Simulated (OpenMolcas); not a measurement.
# Ag²⁺ among point charges: CASSCF and CASPT2 levels and susceptibility

Aim: the splitting of the states of Ag²⁺ in the field of 6 point charges, its lowest levels with spin-orbit coupling and its magnetic susceptibility.

The numbers are computed with OpenMolcas 26.06 (state-averaged CASSCF and CASPT2, spin-orbit coupling by RASSI with atomic mean-field integrals), except any that are marked as measured or tabulated.

### 1 The system

| Quantity | Value |
| --- | --- |
| Species | Ag²⁺ (silver, Z = 47, 45 electrons) |
| Basis | ANO-RCC-VDZP [6s5p3d1f], 43 functions |
| Scalar Hamiltonian | DKH2, point nucleus |
| Inactive shells | 1s 2s 2p 3s 3p 3d 4s 4p |
| Active space | 9 electrons in 5 orbitals (4d) |
| Some configurations of this space | 4d⁹ |
| Orbitals | optimised for each spin and parity, averaged over all roots |

Outer shells as boxes (Hund's rule):

4d9
```
4d [↑↓][↑↓][↑↓][↑↓][↑ ]
```

The ion sits among 6 point charges of -0.8 e arranged as a trigonal prism (D3h), 1.95 Å from the ion, with a polar angle of 52.0° against the regular 49.1°.

The work runs as a chain of OpenMolcas steps in one folder; each step below is one input file. Labels, J, g values, rates, χT and fits are worked out afterwards by a script from the matrices that RASSI stores.

### 2 GATEWAY and SEWARD: basis and integrals

Input file a.inp:

```
&GATEWAY
Coord
1

Ag 0.0 0.0 0.0
Basis=ANO-RCC-VDZP
Group=NoSym
NoMove
AngMom=0.0 0.0 0.0
AMFI
XField
6 Angstrom 0
1.537584 0.000000 1.199306 -0.800000
-0.768792 1.331587 1.199306 -0.800000
-0.768792 -1.331587 1.199306 -0.800000
1.537584 0.000000 -1.199306 -0.800000
-0.768792 1.331587 -1.199306 -0.800000
-0.768792 -1.331587 -1.199306 -0.800000
&SEWARD
```

The program printed:

```text
Basis set label: AG.ANO-RCC...6S5P3D1F.

      Electronic valence basis set:
      ------------------
      Associated Effective Charge  47.000000 au
      Associated Actual Charge     47.000000 au
      Nuclear Model: Point charge

      Shell  nPrim  nBasis  Cartesian Spherical Contaminant
         s      21       6        X
         p      18       5        X
         d      13       3                 X
         f       6       1                 X
                  Relativistic Douglas-Kroll-Hess integrals:
                    - DKH order of Hamiltonian: 2
                    - DKH order of Properties : 0
                  Atomic mean-field integrals
```

### 3 Reference wave functions, doublets, 5 roots

Input file a.inp:

```
&RASSCF
FileOrb=start.orb
Symmetry=1
Spin=2
nActEl=9 0 0
Inactive=18
Ras2=5
CIRoot=5 5 1
SDav=5
CIMx=300
Iter=120 100
PrWF=0.3
OrbListing=Nothing
MaxOrb=0
>>> COPY $Project.JobIph JOB001
```

start.orb holds the contracted functions of the basis, ordered by shell, or the orbitals of the step before.

The program printed, shortened:

```text
[...]
      Number of active orbitals                  5
[...]
      Spin quantum number                      0.5
[...]
      Active orbitals                            5
[...]
      Number of CSFs                             5
      Number of root(s) required                 5
[...]
      Convergence after 10 iterations
[...]
      Natural orbitals and occupation numbers for root  1
      sym 1:   2.000000   1.000000   2.000000   2.000000   2.000000
      Natural orbitals and occupation numbers for root  2
      sym 1:   2.000000   2.000000   1.000000   2.000000   2.000000
      Natural orbitals and occupation numbers for root  3
      sym 1:   2.000000   2.000000   1.000000   2.000000   2.000000
::    RASSCF root number  1 Total energy:  -5313.51978019
::    RASSCF root number  2 Total energy:  -5313.51978019
::    RASSCF root number  3 Total energy:  -5313.50941587
::    RASSCF root number  4 Total energy:  -5313.50740528
::    RASSCF root number  5 Total energy:  -5313.50740528
```

### 4 State interaction with spin-orbit coupling

Input file a.inp:

```
&RASSI
NrOfJobIphs=1 5
1 2 3 4 5
IphNames
JOB001
EJob
SpinOrbit
DIPRint=1.0
SOCoupling=1000.0
Subsets=2
Property=9
'ANGMOM' 1 'ANGMOM' 2 'ANGMOM' 3 'MLTPL  1' 1 'MLTPL  1' 2 'MLTPL  1' 3
'AMFI' 1 'AMFI' 2 'AMFI' 3
SOProperty=3
'ANGMOM' 1 'ANGMOM' 2 'ANGMOM' 3
```

The program printed, shortened:

```text
SPIN-FREE ENERGIES:
  (Shifted by EMIN (a.u.) =      -5313.5197801905)
 SF State       Relative EMIN(au)   Rel lowest level(eV)    D:o, cm**(-1)      L_eff
     1             0.0000000000        0.0000000000              0.0000         2.0
     2             0.0000000009        0.0000000248              0.0002         2.0
     3             0.0103643251        0.2820276535           2274.7064         2.0
     4             0.0123749116        0.3367384984           2715.9792         2.0
     5             0.0123749128        0.3367385333           2715.9794         2.0
     Dipole printing threshold changed to   1.00000000E+00
[...]
Eigenvalues of complex Hamiltonian:
   -----------------------------------
  (Shifted by EMIN (a.u.) =      -5313.5197801905)
 SO State       Relative EMIN(au)   Rel lowest level(eV)    D:o, cm**(-1)     J-value
     1            -0.0068100484        0.0000000000              0.0000         2.1
     2            -0.0068100484        0.0000000000              0.0000         2.1
     3            -0.0033942915        0.0929474800            749.6720         2.4
     4            -0.0033942915        0.0929474800            749.6720         2.4
     5             0.0041097321        0.2971423637           2396.6148         1.2
     6             0.0041097321        0.2971423637           2396.6148         1.2
     7             0.0180070739        0.6753083006           5446.7288         1.5
     8             0.0180070739        0.6753083006           5446.7288         1.5
     9             0.0232016842        0.8166608481           6586.8140         0.9
    10             0.0232016842        0.8166608481           6586.8140         0.9
Weights of the five most important spin-orbit-free states for each spin-orbit state.
[...]
```

Time for these steps: 1.3 s (1 thread, shared host).

States without spin-orbit coupling:

```csv
state,degeneracy,E (cm-1),free-ion L (%)
2E,2,0,D (100)
2A1,1,2275,D (100)
2E,2,2716,D (100)
```

With spin-orbit coupling:

```
E (cm-1)  Degeneracy  Label  2S+1               g
     0.0           2   E3/2     2  0.00 0.00 3.83
   749.7           2   E1/2     2  0.71 3.06 3.06
    2397           2   E1/2     2  0.00 0.00 5.99
    5447           2   E1/2     2  1.06 1.06 1.29
    6587           2   E3/2     2  0.00 0.00 2.16
```

Labels of spin-orbit levels are those of the rotation subgroup (D3 for D3h). Principal g values are given for doublets only; a zero marks a field direction without first-order Zeeman splitting.

Powder χT (cm³ K/mol): 0.46 at 2 K, 0.47 at 5 K, 0.47 at 10 K, 0.49 at 20 K, 0.54 at 50 K, 0.62 at 100 K, 0.69 at 150 K, 0.77 at 200 K, 0.84 at 250 K, 0.91 at 300 K.

### 5 CASPT2: IPEA 0.25, imaginary shift 0.1 (closed shells correlated: 4s 4p)

Input file a.inp:

```
>>> COPY JOB001 $Project.JobIph
&CASPT2
Multistate=5 1 2 3 4 5
NoMult
Frozen=14
IPEA=0.25
Imaginary=0.1
MaxIter=60
WThr=0.0 0.3 0.05
PrWF=0.5
NoMix
```

The program printed:

```text
Orbital specifications:
      -----------------------

      Symmetry species                           1
                                                 a
      Frozen orbitals                           14
      Inactive orbitals                          4
      Active orbitals                            5
      Secondary orbitals                        20
      Deleted orbitals                           0
      Number of basis functions                 43
Type of calculation                        SS-CASPT2
      Fock operator                              state-specific
      IPEA shift                                 0.25
      Real shift                                 0.00
      Imaginary shift                            0.10
      The input orbitals will be transformed to quasi-canonical
Reference energy:       -5313.5197801905
      E2 (Non-variational):      -0.3387548927
      Shift correction:          -0.0001289276
      E2 (Variational):          -0.3388838204
      Total energy:           -5313.8586640109
      Residual norm:              0.0000001290
      Reference weight:           0.94059
      Contributions to the CASPT2 correlation energy
      Active & Virtual Only:         -0.1922007368
      One Inactive Excited:          -0.1095174354
      Two Inactive Excited:          -0.0370367206
Reference energy:       -5313.5197801896
      E2 (Non-variational):      -0.3387549818
      Shift correction:          -0.0001289299
      E2 (Variational):          -0.3388839117
      Total energy:           -5313.8586641013
      Residual norm:              0.0000001295
      Reference weight:           0.94059
      Contributions to the CASPT2 correlation energy
      Active & Virtual Only:         -0.1922008169
      One Inactive Excited:          -0.1095174427
      Two Inactive Excited:          -0.0370367223
::    CASPT2 Root  1     Total energy:  -5313.85866401
::    CASPT2 Root  2     Total energy:  -5313.85866410
::    CASPT2 Root  3     Total energy:  -5313.84764929
::    CASPT2 Root  4     Total energy:  -5313.84594377
::    CASPT2 Root  5     Total energy:  -5313.84562133
```

This run: 0.47 s of run time, 1 thread, shared host.

SS-CASPT2: lowest energy less the reference's lowest, -0.3389 hartree; reference weights 0.941.

Spin-free states, with their symmetry labels:

```csv
state,degeneracy,E (cm-1),free-ion L (%)
2E,2,0,D (100)
2A1,1,2417,D (100)
2E,2,2827,D (100)
```

With spin-orbit coupling:

```json
{"E (cm-1)": "0", "Degeneracy": "2", "Label": "E3/2", "2S+1": "2", "g": "0.00 0.00 3.84"}
{"E (cm-1)": "790", "Degeneracy": "2", "Label": "E1/2", "2S+1": "2", "g": "0.69 3.01 3.01"}
{"E (cm-1)": "2500", "Degeneracy": "2", "Label": "E1/2", "2S+1": "2", "g": "0.00 0.00 5.99"}
{"E (cm-1)": "5530", "Degeneracy": "2", "Label": "E1/2", "2S+1": "2", "g": "1.01 1.01 1.31"}
{"E (cm-1)": "6680", "Degeneracy": "2", "Label": "E3/2", "2S+1": "2", "g": "0.00 0.00 2.16"}
```

Powder χT (cm³ K/mol): 0.46 at 2 K, 0.47 at 5 K, 0.47 at 10 K, 0.49 at 20 K, 0.53 at 50 K, 0.61 at 100 K, 0.68 at 150 K, 0.76 at 200 K, 0.83 at 250 K, 0.89 at 300 K.

### 6 The methods side by side

A. CASSCF
B. SS-CASPT2, IPEA 0.25, imaginary shift 0.1 (closed shells correlated: 4s 4p)

```csv
method,ground state,first state of that spin (cm-1),first gap with spin-orbit (cm-1),χT at 300 K
A,2E,2A1 2275,749.7,0.91
B,2E,2A1 2417,790.3,0.89
```

### 7 What came out

| quantity | value |
| --- | --- |
| method | SS-CASPT2, IPEA 0.25, imaginary shift 0.1 (closed shells correlated: 4s 4p) |
| spin-free ground state | 2E, 2-fold in its orbital part |
| first state of the same spin within the active space | 2A1 at 2420 cm⁻¹ |
| lowest level | 2-fold E3/2, g = 0.00, 0.00, 3.84 |
| next level | 790.3 cm⁻¹ |
| χT at 300 K | 0.89 cm³ K/mol |
| effective moment at 300 K | 2.67 μB |

Cost by method:

```csv
method,time of its own steps,time with the reference
A. CASSCF,1.3 s,1.3 s
"B. SS-CASPT2, IPEA 0.25, imaginary shift 0.1, +4s 4p",0.47 s,1.8 s
```

Times are of one thread on a shared host.

What this shows: The spin-free ground state (2E) comes to 100 % from free-ion D terms and keeps the highest spin of the shell. χT at 300 K is 0.89, against 0.38 cm³ K/mol for the spin alone, so orbital moment adds to it. CASPT2 does not keep the components of a term degenerate, and the means are used. The field of point charges can differ much from that of real complexes. Point charges carry no covalency, so the field is a model and not that of real ligands.

Cost: of two timed runs behind this, the shorter took 0.47 s of wall time and the longer 1.3 s, on one thread (processor not recorded).
